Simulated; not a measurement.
# Zr3ZnN2: from a guess to a relaxed structure

The task: take a trial cell of Zr3ZnN2 to zero force and stress.

Computed with an electronic-structure code (DFT PBE, scalar-relativistic, plane waves, PAW, unless a step's input says otherwise).

## 1. The system as given

Symmetry: P6/mmm, No. 191, hexagonal system. The conventional cell has a = 4.373 Å, b = 4.373 Å, c = 5.415 Å, α = 90.00°, β = 90.00°, γ = 120.00°. Zr (site symmetry mmm) is surrounded by 2 Zn at 2.19 Å and 4 Zr at 2.19 Å. Zn (site symmetry 6/mmm) is surrounded by 2 N at 2.07 Å and 6 Zr at 2.19 Å. Around N (site symmetry 6mm) lie 1 N at 1.27 Å and 1 Zn at 2.07 Å.

As a file:

```cif
data_structure
_symmetry_space_group_name_H-M 'P 1'
_symmetry_Int_Tables_number 1
_cell_length_a 4.3727
_cell_length_b 4.3727
_cell_length_c 5.4146
_cell_angle_alpha 90.000
_cell_angle_beta 90.000
_cell_angle_gamma 120.000
_cell_volume 89.66
loop_
_atom_site_label
_atom_site_type_symbol
_atom_site_fract_x
_atom_site_fract_y
_atom_site_fract_z
_atom_site_occupancy
Zr1 Zr 0.50000 0.00000 0.50000 1
Zr2 Zr 0.00000 0.50000 0.50000 1
Zr3 Zr 0.50000 0.50000 0.50000 1
Zn1 Zn 0.00000 0.00000 0.50000 1
N1 N 0.00000 0.00000 0.88305 1
N2 N 0.00000 0.00000 0.11695 1
```

A structure generator made this guess: random cell by space group and Wyckoff sites (P6/mmm, No. 191). The dimensions are guesses.

## 2. A first look at the guess

Input file input.yaml:

```yaml
crystal:
  lattice:
    - [4.37265084, 0.0, 0.0]
    - [-2.18632542, 3.78682671, 0.0]
    - [0.0, 0.0, 5.41464099]
  atoms:
    - { symbol: Zr, position: [0.5, 0.0, 0.5] }
    - { symbol: Zr, position: [0.0, 0.5, 0.5] }
    - { symbol: Zr, position: [0.5, 0.5, 0.5] }
    - { symbol: Zn, position: [0.0, 0.0, 0.5] }
    - { symbol: "N", position: [0.0, 0.0, 0.88305469] }
    - { symbol: "N", position: [0.0, 0.0, 0.11694531] }
basis:
  ecutwfc: 420
kpoints:
  mp_grid: { grid: [6, 6, 4] }
hamiltonian:
  xc: pbe
scf:
  occupations: { method: gaussian, width: 0.1 }
  lower_state_search: "off"
output:
  forces: true
  stress: true
  eigenvalues: true
```

Started as:

```
$ dft run input.yaml --threads 1 --pin off --max-ram 2560MiB --backend cpu --events-out ev --progress --plain --runs-dir out
```

Standard output, cut to the lines that bear on the results:

```text
Warning: RAYON_NUM_THREADS=1 ignored (pool sized by the plan → 1); use --threads N
[...]
Pseudopotentials: kind: paw
Pseudopotential: Zr, paw, valence charge 12, recommended cutoff 420 eV (normal), Zr.paw
Pseudopotential: Zn, paw, valence charge 12, recommended cutoff 420 eV (normal), Zn.paw
Pseudopotential: N, paw, valence charge 5, recommended cutoff 420 eV (normal), N.paw
Functional definition: PBE
[...]
Crystal: 6 atoms, lattice volume = 89.658 Å³
Basis set: ecut = 420 eV, 1765 PW (Γ), exchange–correlation on 60×60×80 points (8 copies of the dense FFT grid, shifted against one another)
Bands: 35, of which v1, the nominal top of the filled ones, is band 29 counted from 1 (28 counted from 0)
Symmetry: 24 space group operations
[...]
SCF converged after 9 iterations
Free energy (F): -16611.281863 eV
[...]
E sigma→0 (E₀):  -16611.276796 eV
Entropy (-TS):   -0.010133 eV (-1.689 meV/atom)
Fermi energy:    13.771473 eV
[...]
--- Forces (eV/Å), atoms counted from 1 ---
  atom   1  Zr     0.00000000     0.00000000     0.00000000
  atom   2  Zr     0.00000000     0.00000000     0.00000000
  atom   3  Zr     0.00000000     0.00000000     0.00000000
  atom   4  Zn     0.00000000    -0.00000000     0.00000000
  atom   5  N      0.00000000    -0.00000000     2.50257322
  atom   6  N      0.00000000     0.00000000    -2.50257322
[...]
--- Stress (GPa, compression-positive) ---
      153.998016       0.000000      -0.000000
        0.000000     153.998016       0.000000
       -0.000000       0.000000      -0.166913
  P = ⅓ Tr σ = 102.6097 GPa (1026.097 kbar)
--- Band table (eV; the first three rows and the last of 21) ---
[...]
```

Wall time 2.8 s (1 thread of Intel Xeon 6975P-C (Granite Rapids), shared host); peak memory 0.45 GiB.

From the probe: pressure 102.6 GPa, largest force 2.50 eV/Å, gap on this mesh none (metal). A cheap, loose relaxation comes first.

[end of part 1 of 4]
